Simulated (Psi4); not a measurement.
# CH4AlClO (SMILES C[O][AlH][Cl]) at CCSD/6-311+G(d,p)

Aim: the energy change on altering one bond length of CH4AlClO at CCSD/6-311+G**, from 2 runs. 

Program for the calculation: Psi4 1.11.

## 1. Starting point

The species is CH4AlClO (8 atoms), meant as a singlet with charge 0. SMILES: `C[O][AlH][Cl]`. The coordinates come from a PBE0-D4/def2-TZVP relaxation. This is one conformer, not always the lowest.

Bond lengths: C1–O2 1.400 Å, O2–Al3 1.672 Å, Al3–Cl4 2.097 Å, C1–H5 1.094 Å, C1–H6 1.096 Å, C1–H7 1.094 Å, Al3–H8 1.563 Å. Angles: C1–O2–Al3 136.5°, O2–Al3–Cl4 118.9°, O2–C1–H5 109.9°, O2–C1–H6 112.3°, O2–C1–H7 109.8°, O2–Al3–H8 119.8°, Cl4–Al3–H8 121.3°, H5–C1–H6 108.3°, H5–C1–H7 108.0°, H6–C1–H7 108.3°.

## 2. A single-point energy at CCSD/6-311+G(d,p)

Input file job.inp:

```
memory 1600 mb

molecule geom {
  0 1
  C      0.132200     1.250600     0.263000
  O      0.645300     0.052000    -0.246000
  Al     0.103400    -1.519700    -0.426600
  Cl    -1.829000    -2.007800     0.224400
  H      0.118400     2.012400    -0.522500
  H     -0.886500     1.136200     0.650000
  H      0.770200     1.612600     1.075000
  H      1.038000    -2.593300    -1.072900
  symmetry c1
}

set {
  basis 6-311+G**
  reference rhf
  puream true
  scf_type pk
  num_frozen_docc 12
}

energy("ccsd")
print_variables()
```

Launch:

```bash
$ psi4 -i job.inp -o job.out -n 1
```

job.out:

```text
[...]
  Running in c1 symmetry.
[...]
  Nuclear repulsion =  196.040773346777712
[...]
  Multiplicity = 1
[...]
  Nalpha       = 24
  Nbeta        = 24
[...]
    Number of basis functions: 128
[...]
   @RHF iter   1:  -816.51970213913546   -8.83810e-01   4.06118e-03 DIIS/ADIIS
[...]
   @RHF iter  11:  -816.63659840828564   -1.08002e-11   5.57438e-09 DIIS
[...]
    Orbital Energies [Eh]
    ---------------------
    Doubly Occupied:
       1A   -104.820389     2A    -58.515426     3A    -20.546681
       4A    -11.280665     5A    -10.548205     6A     -8.015872
       7A     -8.014272     8A     -8.014108     9A     -4.925525
      10A     -3.241932    11A     -3.241481    12A     -3.239656
      13A     -1.339749    14A     -1.080930    15A     -0.924983
      16A     -0.666874    17A     -0.626480    18A     -0.622359
      19A     -0.555586    20A     -0.489717    21A     -0.474890
      22A     -0.462628    23A     -0.456818    24A     -0.453132
[...]
  @RHF Final Energy:  -816.63659840828564
   => Energetics <=
    Nuclear Repulsion Energy =            196.0407733467777120
    One-Electron Energy =               -1520.2380227934872892
    Two-Electron Energy =                 507.5606510384239414
    Total Energy =                       -816.6365984082856357
[...]
 Multipole Moments:
 ------------------------------------------------------------------------------------
     Multipole            Electronic (a.u.)      Nuclear  (a.u.)        Total (a.u.)
 ------------------------------------------------------------------------------------
 L = 1.  Multiply by 2.5417464519 to convert [e a0] to [Debye]
 Dipole X            :         -3.3111355            3.5374040            0.2262685
 Dipole Y            :         -6.7957219            7.1758341            0.3801122
 Dipole Z            :         -0.3927562            0.3982387            0.0054826
 Magnitude           :                                                    0.4423943
[...]
      * MP2 total energy                      = -817.186395146495897
[...]
      * CCSD total energy                     = -817.223481322757948
[...]
```

Wall time 48 s (1 thread of Intel Xeon 6975P-C (Granite Rapids), shared host); peak memory 1.4 GiB.

## 3. The distorted shape at the same level

Input file ch4alclo.inp:

```
memory 1600 mb

molecule {
  0 1
  C     -0.054709     1.465308     0.392253
  O      0.458391     0.266708    -0.116747
  Al    -0.083509    -1.304992    -0.297347
  Cl    -2.015909    -1.793092     0.353653
  H     -0.068509     2.227108    -0.393247
  H     -1.073409     1.350908     0.779253
  H      0.583291     1.827308     1.204253
  H      1.038000    -2.593300    -1.072900
  symmetry c1
}

set puream true
set scf_type pk
set num_frozen_docc 12

energy('ccsd/6-311+G**')
```

Launch:

```bash
$ psi4 ch4alclo.inp ch4alclo.out -n 1
```

ch4alclo.out:

```text
[...]
  Running in c1 symmetry.
[...]
  Nuclear repulsion =  194.892415316106252
[...]
  Multiplicity = 1
[...]
  Nalpha       = 24
  Nbeta        = 24
[...]
    Number of basis functions: 128
[...]
   @RHF iter   1:  -816.49855855638441   -9.22887e-01   4.06200e-03 DIIS/ADIIS
[...]
   @RHF iter  11:  -816.61610394088211   -1.09139e-11   5.73538e-09 DIIS
[...]
    Orbital Energies [Eh]
    ---------------------
    Doubly Occupied:
       1A   -104.826740     2A    -58.540410     3A    -20.552401
       4A    -11.284302     5A    -10.554388     6A     -8.022065
       7A     -8.020407     8A     -8.020240     9A     -4.945801
      10A     -3.262985    11A     -3.262459    12A     -3.259721
      13A     -1.344932    14A     -1.086366    15A     -0.928799
      16A     -0.670222    17A     -0.630423    18A     -0.625787
      19A     -0.554015    20A     -0.483592    21A     -0.479945
      22A     -0.465498    23A     -0.457746    24A     -0.429841
[...]
  @RHF Final Energy:  -816.61610394088211
   => Energetics <=
    Nuclear Repulsion Energy =            194.8924153161062520
    One-Electron Energy =               -1517.5988668676720863
    Two-Electron Energy =                 506.0903476106837502
    Total Energy =                       -816.6161039408821125
[...]
 Multipole Moments:
 ------------------------------------------------------------------------------------
     Multipole            Electronic (a.u.)      Nuclear  (a.u.)        Total (a.u.)
 ------------------------------------------------------------------------------------
 L = 1.  Multiply by 2.5417464519 to convert [e a0] to [Debye]
 Dipole X            :         -3.6260860            3.7087933            0.0827073
 Dipole Y            :         -6.4525456            6.9789540            0.5264084
 Dipole Z            :         -0.1796739            0.2797180            0.1000441
 Magnitude           :                                                    0.5421763
[...]
      * MP2 total energy                      = -817.166372871770250
[...]
      * CCSD total energy                     = -817.204294659636957
[...]
```

Run time: 50 s. Hardware: 1 thread of Intel Xeon 6975P-C (Granite Rapids), shared host; peak memory 1.4 GiB.

## 4. Summary of results

At CCSD/6-311+G**, 12 core orbitals frozen:

| quantity | value |
| --- | --- |
| first shape: total energy | -817.22348 Eh |
| first shape: HOMO energy (Hartree–Fock orbitals) | -12.33 eV |
| first shape: LUMO energy (Hartree–Fock orbitals) | 1.12 eV |
| first shape: HOMO–LUMO gap (Hartree–Fock orbitals) | 13.45 eV |
| first shape: correlation energy (12 core orbitals frozen) | -586.9 mEh |
| first shape: T1 diagnostic | 0.013 |
| distorted shape: total energy | -817.20429 Eh |
| distorted shape: HOMO energy (Hartree–Fock orbitals) | -11.70 eV |
| distorted shape: LUMO energy (Hartree–Fock orbitals) | 1.09 eV |
| distorted shape: HOMO–LUMO gap (Hartree–Fock orbitals) | 12.79 eV |
| distorted shape: correlation energy (12 core orbitals frozen) | -588.2 mEh |
| distorted shape: T1 diagnostic | 0.013 |
| energy change with the Al3–H8 bond stretched from 1.563 to 1.876 Å | 0.522 eV |

What this shows: With the Al3–H8 bond stretched from 1.563 to 1.876 Å the energy rises by 0.52 eV (12.0 kcal/mol). The first shape isn't relaxed at this level, so the change isn't measured from a minimum.
